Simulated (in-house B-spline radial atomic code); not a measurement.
**Fr²⁸⁺: excited configurations in jj coupling**

Wanted: excitation energies of Fr²⁸⁺ as differences of total energies (ΔSCF).

The numbers are computed with in-house B-spline radial atomic code version 1 (Dirac-Hartree-Fock, average of configuration, Fermi nucleus, basis-set limit), except any that are marked as measured or tabulated.

## Step 1: The atom as given

```
element       : francium (Z = 87)
charge        : +28
electrons     : 59
configuration : 1s2 2s2 2p6 3s2 3p6 3d10 4s2 4p6 4d10 4f-6 4f+7
Hamiltonian   : Dirac-Coulomb
nucleus       : Fermi, rms radius 5.695 fm
```

In configurations, a minus sign after the shell means j = l − 1/2 and a plus sign j = l + 1/2; the count of electrons follows.

Input settings:

```ini
Z = 87
electrons = 59.0
configuration = 1s2 2s2 2p6 3s2 3p6 3d10 4s2 4p6 4d10 4f-6 4f+7
hamiltonian = dirac
method = hf
spin_polarised = False
nucleus = fermi
rms_radius = 5.6951
mass_number = 223
atomic_mass = 223.019734241
speed_of_light = 137.035999084
```

This reference run was done before. Its total energy is -23956.995616 hartree, and its levels are (the highest eight at most):

```tsv
orbital	occupation	energy (eV)	<r> (bohr)
3d5/2	6	-3828.82	0.1501
4s1/2	2	-1934.03	0.3467
4p1/2	2	-1787.61	0.3456
4p3/2	4	-1609.70	0.3769
4d3/2	4	-1373.16	0.3738
4d5/2	6	-1336.98	0.3836
4f5/2	6	-1029.04	0.3703
4f7/2	7	-1019.72	0.3750
```

## Step 2: Configuration 1s2 2s2 2p6 3s2 3p6 3d10 4s2 4p6 4d-4 4d+5 4f-5 4f+8 8s1

Changes to the settings of step 1:

```diff
@@ -2,3 +2,3 @@
 electrons = 59.0
-configuration = 1s2 2s2 2p6 3s2 3p6 3d10 4s2 4p6 4d10 4f-6 4f+7
+configuration = 1s2 2s2 2p6 3s2 3p6 3d10 4s2 4p6 4d-4 4d+5 4f-5 4f+8 8s1
 hamiltonian = dirac
```

The program writes no log. Results of the run, from its result record (rounded, main fields):

```text
{
  "status": "converged",
  "scf [iteration, energy, orbital gradient]": [
    [1, -23742.3344928, 5.89],
    [2, -23888.2401555, 2.25],
    [3, -23914.2642656, 0.73],
    [4, -23916.9822532, 0.222],
    [5, -23917.2087698, 0.0858],
    [6, -23917.2569404, 0.00404],
    [7, -23917.2569999, 0.000186],
    [8, -23917.257, 7.85e-06],
    [9, -23917.257, 4.1e-07]
  ],
  "energy [hartree]": {"total": -23917.257, "kinetic": 28511.0923496, "nuclear": -59203.3929163, "coulomb": 7162.72823306, "exact_exchange": -387.684666328},
  "breit [hartree]": {"gaunt": 33.93049, "retardation": -3.575703, "frequency_dependence": -0.7553905},
  "qed [hartree]": {"self_energy": 26.67171, "uehling": -6.128572, "wichmann_kroll": 0.3050572},
  "recoil [hartree]": 0.03461909,
  "total_with_corrections [hartree]": -23866.7747873,
  "orbitals [hartree, bohr; first row names the columns]": [
    ["name", "occ", "eps", "<r>"],
    ["1s1/2", 2.0, -3774.6482, 0.014801],
    ["2s1/2", 2.0, -722.08645, 0.061431],
    ["2p1/2", 2.0, -695.22333, 0.050157],
    ["2p3/2", 4.0, -588.03772, 0.059662],
    ["3s1/2", 2.0, -203.8346, 0.15935],
    ["3p1/2", 2.0, -191.70849, 0.15029],
    ["3p3/2", 4.0, -167.04125, 0.16732],
    ["3d3/2", 4.0, -147.68964, 0.1449],
    ["3d5/2", 6.0, -142.60112, 0.15027],
    ["4s1/2", 2.0, -72.584668, 0.34553],
    ["4p1/2", 2.0, -67.185451, 0.3444],
    ["4p3/2", 4.0, -60.572083, 0.37529],
    ["4d3/2", 4.0, -51.856435, 0.37167],
    ["4d5/2", 5.0, -50.697421, 0.38084],
    ["4f5/2", 5.0, -39.307241, 0.3664],
    ["4f7/2", 8.0, -38.950336, 0.37072],
    ["8s1/2", 1.0, -9.6498112, 2.2628]
  ],
  "sum_r [bohr^k]": {"-1": 680.5929, "1": 16.59368, "2": 10.91569},
  "energy_minus_base [hartree]": 39.7386162,
  "energy_minus_base_with_corrections [hartree]": 39.705279
}
```

Wall time 0.89 s (1 thread, shared host).

energy_minus_base is the energy less that of the reference run.

## Step 3: Configuration 1s2 2s2 2p6 3s2 3p6 3d10 4s2 4p6 4d10 4f-5 4f+7 7d-1

Changes to the settings of step 2:

```diff
@@ -2,3 +2,3 @@
 electrons = 59.0
-configuration = 1s2 2s2 2p6 3s2 3p6 3d10 4s2 4p6 4d-4 4d+5 4f-5 4f+8 8s1
+configuration = 1s2 2s2 2p6 3s2 3p6 3d10 4s2 4p6 4d10 4f-5 4f+7 7d-1
 hamiltonian = dirac
```

From the record:

```text
{
  "status": "converged",
  "scf [iteration, energy, orbital gradient]": [
    [1, -23760.1767176, 5.85],
    [2, -23903.096329, 2.05],
    [3, -23927.7772815, 0.683],
    [4, -23930.3849408, 0.215],
    [5, -23930.6064773, 0.0791],
    [6, -23930.6524788, 0.00353],
    [7, -23930.6525258, 0.000168],
    [8, -23930.6525259, 6.89e-06],
    [9, -23930.6525259, 3.29e-07]
  ],
  "energy [hartree]": {"total": -23930.6525259, "kinetic": 28524.2059469, "nuclear": -59237.9499085, "coulomb": 7171.63987663, "exact_exchange": -388.548440911},
  "breit [hartree]": {"gaunt": 33.96911, "retardation": -3.58255, "frequency_dependence": -0.7558862},
  "qed [hartree]": {"self_energy": 26.66757, "uehling": -6.127166, "wichmann_kroll": 0.30499},
  "recoil [hartree]": 0.03462055,
  "total_with_corrections [hartree]": -23880.1418323,
  "orbitals [hartree, bohr; first row names the columns]": [
    ["name", "occ", "eps", "<r>"],
    ["1s1/2", 2.0, -3774.2235, 0.014801],
    ["2s1/2", 2.0, -721.73891, 0.061439],
    ["2p1/2", 2.0, -694.83642, 0.050163],
    ["2p3/2", 4.0, -587.70299, 0.059672],
    ["3s1/2", 2.0, -203.71946, 0.15939],
    ["3p1/2", 2.0, -191.5891, 0.15034],
    ["3p3/2", 4.0, -166.92229, 0.16737],
    ["3d3/2", 4.0, -147.55448, 0.14498],
    ["3d5/2", 6.0, -142.46249, 0.15011],
    ["4s1/2", 2.0, -72.536152, 0.3455],
    ["4p1/2", 2.0, -67.110564, 0.34432],
    ["4p3/2", 4.0, -60.561845, 0.37515],
    ["4d3/2", 4.0, -51.770522, 0.37153],
    ["4d5/2", 6.0, -50.534731, 0.38104],
    ["4f5/2", 5.0, -39.239301, 0.36605],
    ["4f7/2", 7.0, -38.928849, 0.37048],
    ["7d3/2", 1.0, -11.322473, 1.8329]
  ],
  "sum_r [bohr^k]": {"-1": 680.9901, "1": 16.17022, "2": 8.985357},
  "energy_minus_base [hartree]": 26.3430904,
  "energy_minus_base_with_corrections [hartree]": 26.3382339
}
```

It took 0.79 s on 1 thread, shared host.

## Step 4: 1s2 2s2 2p6 3s2 3p6 3d10 4s2 4p6 4d-4 4d+5 4f-5 4f+8 8f+1

Changes to the settings of step 3:

```diff
@@ -2,3 +2,3 @@
 electrons = 59.0
-configuration = 1s2 2s2 2p6 3s2 3p6 3d10 4s2 4p6 4d10 4f-5 4f+7 7d-1
+configuration = 1s2 2s2 2p6 3s2 3p6 3d10 4s2 4p6 4d-4 4d+5 4f-5 4f+8 8f+1
 hamiltonian = dirac
```

From the record:

```text
{
  "status": "converged",
  "scf [iteration, energy, orbital gradient]": [
    [1, -23740.3023387, 5.88],
    [2, -23885.4369509, 2.3],
    [3, -23912.0516948, 0.742],
    [4, -23914.8206975, 0.22],
    [5, -23915.0446428, 0.089],
    [6, -23915.0947464, 0.00412],
    [7, -23915.0948151, 0.00019],
    [8, -23915.0948152, 7.2e-06],
    [9, -23915.0948152, 3.65e-07]
  ],
  "energy [hartree]": {"total": -23915.0948152, "kinetic": 28507.7969075, "nuclear": -59194.1781036, "coulomb": 7158.95848028, "exact_exchange": -387.672099421},
  "breit [hartree]": {"gaunt": 33.92597, "retardation": -3.575281, "frequency_dependence": -0.7554652},
  "qed [hartree]": {"self_energy": 26.66689, "uehling": -6.127476, "wichmann_kroll": 0.3050053},
  "recoil [hartree]": 0.0346098,
  "total_with_corrections [hartree]": -23864.6205667,
  "orbitals [hartree, bohr; first row names the columns]": [
    ["name", "occ", "eps", "<r>"],
    ["1s1/2", 2.0, -3774.7335, 0.014801],
    ["2s1/2", 2.0, -722.15551, 0.061431],
    ["2p1/2", 2.0, -695.29702, 0.050156],
    ["2p3/2", 4.0, -588.10912, 0.059661],
    ["3s1/2", 2.0, -203.89352, 0.15935],
    ["3p1/2", 2.0, -191.76939, 0.15029],
    ["3p3/2", 4.0, -167.10333, 0.16732],
    ["3d3/2", 4.0, -147.75091, 0.1449],
    ["3d5/2", 6.0, -142.66498, 0.15027],
    ["4s1/2", 2.0, -72.644255, 0.34556],
    ["4p1/2", 2.0, -67.247705, 0.34441],
    ["4p3/2", 4.0, -60.635096, 0.3753],
    ["4d3/2", 4.0, -51.919662, 0.37168],
    ["4d5/2", 5.0, -50.761395, 0.38085],
    ["4f5/2", 5.0, -39.369767, 0.36642],
    ["4f7/2", 8.0, -39.015112, 0.37072],
    ["8f7/2", 1.0, -7.487657, 2.7023]
  ],
  "sum_r [bohr^k]": {"-1": 680.487, "1": 17.0334, "2": 13.4452},
  "energy_minus_base [hartree]": 41.9008011,
  "energy_minus_base_with_corrections [hartree]": 41.8594995
}
```

It took 0.9 s on 1 thread, shared host.

## Step 5: Run with 1s2 2s2 2p6 3s2 3p6 3d10 4s2 4p6 4d-4 4d+5 4f-5 4f+8 8p-1

Changes to the settings of step 4:

```diff
@@ -2,3 +2,3 @@
 electrons = 59.0
-configuration = 1s2 2s2 2p6 3s2 3p6 3d10 4s2 4p6 4d-4 4d+5 4f-5 4f+8 8f+1
+configuration = 1s2 2s2 2p6 3s2 3p6 3d10 4s2 4p6 4d-4 4d+5 4f-5 4f+8 8p-1
 hamiltonian = dirac
```

From the record:

```text
{
  "status": "converged",
  "scf [iteration, energy, orbital gradient]": [
    [1, -23741.9765951, 5.88],
    [2, -23887.8583516, 2.25],
    [3, -23913.8904046, 0.73],
    [4, -23916.6085786, 0.22],
    [5, -23916.834993, 0.0858],
    [6, -23916.8831765, 0.00402],
    [7, -23916.883236, 0.000185],
    [8, -23916.8832361, 7.26e-06],
    [9, -23916.8832361, 4.06e-07]
  ],
  "energy [hartree]": {"total": -23916.8832362, "kinetic": 28510.6276438, "nuclear": -59202.0216028, "coulomb": 7162.19007549, "exact_exchange": -387.679352638},
  "breit [hartree]": {"gaunt": 33.93345, "retardation": -3.576047, "frequency_dependence": -0.7553285},
  "qed [hartree]": {"self_energy": 26.66747, "uehling": -6.127626, "wichmann_kroll": 0.3050144},
  "recoil [hartree]": 0.0346107,
  "total_with_corrections [hartree]": -23866.4016968,
  "orbitals [hartree, bohr; first row names the columns]": [
    ["name", "occ", "eps", "<r>"],
    ["1s1/2", 2.0, -3774.6506, 0.014801],
    ["2s1/2", 2.0, -722.09177, 0.061432],
    ["2p1/2", 2.0, -695.233, 0.050156],
    ["2p3/2", 4.0, -588.04446, 0.059662],
    ["3s1/2", 2.0, -203.84145, 0.15935],
    ["3p1/2", 2.0, -191.72055, 0.15028],
    ["3p3/2", 4.0, -167.04999, 0.16732],
    ["3d3/2", 4.0, -147.69955, 0.1449],
    ["3d5/2", 6.0, -142.61017, 0.15027],
    ["4s1/2", 2.0, -72.591863, 0.34555],
    ["4p1/2", 2.0, -67.198769, 0.34437],
    ["4p3/2", 4.0, -60.581449, 0.3753],
    ["4d3/2", 4.0, -51.867424, 0.37167],
    ["4d5/2", 5.0, -50.707183, 0.38084],
    ["4f5/2", 5.0, -39.317865, 0.3664],
    ["4f7/2", 8.0, -38.960329, 0.37073],
    ["8p1/2", 1.0, -9.2760533, 2.3218]
  ],
  "sum_r [bohr^k]": {"-1": 680.5771, "1": 16.65276, "2": 11.22715},
  "energy_minus_base [hartree]": 40.1123801,
  "energy_minus_base_with_corrections [hartree]": 40.0783694
}
```

Wall time 0.88 s (1 thread, shared host).

## Step 6: Configuration 1s2 2s2 2p6 3s2 3p6 3d10 4s2 4p6 4d10 4f-4 4f+8 6p+1

Changes to the settings of step 5:

```diff
@@ -2,3 +2,3 @@
 electrons = 59.0
-configuration = 1s2 2s2 2p6 3s2 3p6 3d10 4s2 4p6 4d-4 4d+5 4f-5 4f+8 8p-1
+configuration = 1s2 2s2 2p6 3s2 3p6 3d10 4s2 4p6 4d10 4f-4 4f+8 6p+1
 hamiltonian = dirac
```

From the record:

```text
{
  "status": "converged",
  "scf [iteration, energy, orbital gradient]": [
    [1, -23767.113648, 5.85],
    [2, -23909.6269041, 2.18],
    [3, -23934.2295179, 0.714],
    [4, -23936.8251931, 0.224],
    [5, -23937.0460284, 0.0828],
    [6, -23937.0916968, 0.00359],
    [7, -23937.0917423, 0.000167],
    [8, -23937.0917424, 7.22e-06],
    [9, -23937.0917424, 3.49e-07]
  ],
  "energy [hartree]": {"total": -23937.0917424, "kinetic": 28530.3658255, "nuclear": -59267.2126938, "coulomb": 7188.92740658, "exact_exchange": -389.172280718},
  "breit [hartree]": {"gaunt": 33.97099, "retardation": -3.584646, "frequency_dependence": -0.7573327},
  "qed [hartree]": {"self_energy": 26.67075, "uehling": -6.127161, "wichmann_kroll": 0.304991},
  "recoil [hartree]": 0.03463385,
  "total_with_corrections [hartree]": -23886.5795099,
  "orbitals [hartree, bohr; first row names the columns]": [
    ["name", "occ", "eps", "<r>"],
    ["1s1/2", 2.0, -3773.896, 0.014802],
    ["2s1/2", 2.0, -721.44024, 0.06144],
    ["2p1/2", 2.0, -694.52661, 0.050163],
    ["2p3/2", 4.0, -587.40862, 0.059673],
    ["3s1/2", 2.0, -203.4333, 0.15939],
    ["3p1/2", 2.0, -191.25982, 0.15032],
    ["3p3/2", 4.0, -166.66314, 0.16738],
    ["3d3/2", 4.0, -147.18943, 0.14491],
    ["3d5/2", 6.0, -142.22745, 0.15017],
    ["4s1/2", 2.0, -72.255376, 0.3455],
    ["4p1/2", 2.0, -66.756493, 0.3444],
    ["4p3/2", 4.0, -60.315962, 0.37511],
    ["4d3/2", 4.0, -51.358451, 0.37186],
    ["4d5/2", 6.0, -50.334187, 0.38097],
    ["4f5/2", 4.0, -38.911267, 0.36632],
    ["4f7/2", 8.0, -38.677055, 0.37052],
    ["6p3/2", 1.0, -18.027175, 1.1891]
  ],
  "sum_r [bohr^k]": {"-1": 681.3264, "1": 15.53311, "2": 6.804959},
  "energy_minus_base [hartree]": 19.9038739,
  "energy_minus_base_with_corrections [hartree]": 19.9005563
}
```

Wall time 0.75 s (1 thread, shared host).

## Step 7: 1s2 2s2 2p6 3s2 3p6 3d10 4s2 4p6 4d10 4f-5 4f+8

Changes to the settings of step 6:

```diff
@@ -2,3 +2,3 @@
 electrons = 59.0
-configuration = 1s2 2s2 2p6 3s2 3p6 3d10 4s2 4p6 4d10 4f-4 4f+8 6p+1
+configuration = 1s2 2s2 2p6 3s2 3p6 3d10 4s2 4p6 4d10 4f-5 4f+8
 hamiltonian = dirac
```

From the record:

```text
{
  "status": "converged",
  "scf [iteration, energy, orbital gradient]": [
    [1, -23786.1909195, 5.81],
    [2, -23926.1084661, 2.28],
    [3, -23953.6771477, 0.719],
    [4, -23956.4356957, 0.209],
    [5, -23956.6478113, 0.0858],
    [6, -23956.6976391, 0.00377],
    [7, -23956.6976914, 0.000207],
    [8, -23956.6976915, 8.87e-06],
    [9, -23956.6976915, 4.03e-07]
  ],
  "energy [hartree]": {"total": -23956.6976915, "kinetic": 28548.5792248, "nuclear": -59377.6483151, "coulomb": 7265.04666474, "exact_exchange": -392.675265968},
  "breit [hartree]": {"gaunt": 33.96736, "retardation": -3.58247, "frequency_dependence": -0.7555724},
  "qed [hartree]": {"self_energy": 26.66517, "uehling": -6.126747, "wichmann_kroll": 0.304969},
  "recoil [hartree]": 0.03460625,
  "total_with_corrections [hartree]": -23906.1903798,
  "orbitals [hartree, bohr; first row names the columns]": [
    ["name", "occ", "eps", "<r>"],
    ["1s1/2", 2.0, -3772.6049, 0.014801],
    ["2s1/2", 2.0, -720.06701, 0.061436],
    ["2p1/2", 2.0, -693.17421, 0.05016],
    ["2p3/2", 4.0, -586.03402, 0.059669],
    ["3s1/2", 2.0, -202.00127, 0.15942],
    ["3p1/2", 2.0, -189.85698, 0.15036],
    ["3p3/2", 4.0, -165.22491, 0.16743],
    ["3d3/2", 4.0, -145.81541, 0.145],
    ["3d5/2", 6.0, -140.77898, 0.1502],
    ["4s1/2", 2.0, -71.083703, 0.34663],
    ["4p1/2", 2.0, -65.635594, 0.34565],
    ["4p3/2", 4.0, -59.193478, 0.37686],
    ["4d3/2", 4.0, -50.347563, 0.37395],
    ["4d5/2", 6.0, -49.220768, 0.38344],
    ["4f5/2", 5.0, -37.783495, 0.37032],
    ["4f7/2", 8.0, -37.512696, 0.37479]
  ],
  "sum_r [bohr^k]": {"-1": 682.5958, "1": 14.80027, "2": 5.466564},
  "energy_minus_base [hartree]": 0.297924763,
  "energy_minus_base_with_corrections [hartree]": 0.289686424
}
```

It took 0.63 s on 1 thread, shared host.

## Step 8: Energies above the reference

| net move | configuration | energy above the reference (eV) | with Breit, QED, recoil (eV) | largest <r> (bohr) |
| --- | --- | --- | --- | --- |
| 4f5/2 → 4f7/2 | 1s2 2s2 2p6 3s2 3p6 3d10 4s2 4p6 4d10 4f-5 4f+8 | 8.107 | 7.883 | 0.383 |
| 2×4f5/2 → 4f7/2, 6p3/2 | 1s2 2s2 2p6 3s2 3p6 3d10 4s2 4p6 4d10 4f-4 4f+8 6p+1 | 541.61 | 541.52 | 1.19 |
| 4f5/2 → 7d3/2 | 1s2 2s2 2p6 3s2 3p6 3d10 4s2 4p6 4d10 4f-5 4f+7 7d-1 | 716.83 | 716.70 | 1.83 |
| 4d5/2, 4f5/2 → 4f7/2, 8s | 1s2 2s2 2p6 3s2 3p6 3d10 4s2 4p6 4d-4 4d+5 4f-5 4f+8 8s1 | 1081.34 | 1080.44 | 2.26 |
| 4d5/2, 4f5/2 → 4f7/2, 8p1/2 | 1s2 2s2 2p6 3s2 3p6 3d10 4s2 4p6 4d-4 4d+5 4f-5 4f+8 8p-1 | 1091.51 | 1090.59 | 2.32 |
| 4d5/2, 4f5/2 → 4f7/2, 8f7/2 | 1s2 2s2 2p6 3s2 3p6 3d10 4s2 4p6 4d-4 4d+5 4f-5 4f+8 8f+1 | 1140.18 | 1139.06 | 2.70 |

The energies run from 8.107 eV (4f5/2 → 4f7/2) to 1140.18 eV (4d5/2, 4f5/2 → 4f7/2, 8f7/2). 3 of them lie more than 2 % above the ionisation threshold that Koopmans' theorem gives (1019.72 eV), where such states can decay by emitting an electron. These are averages over configurations, without correlation, not spectroscopic levels.
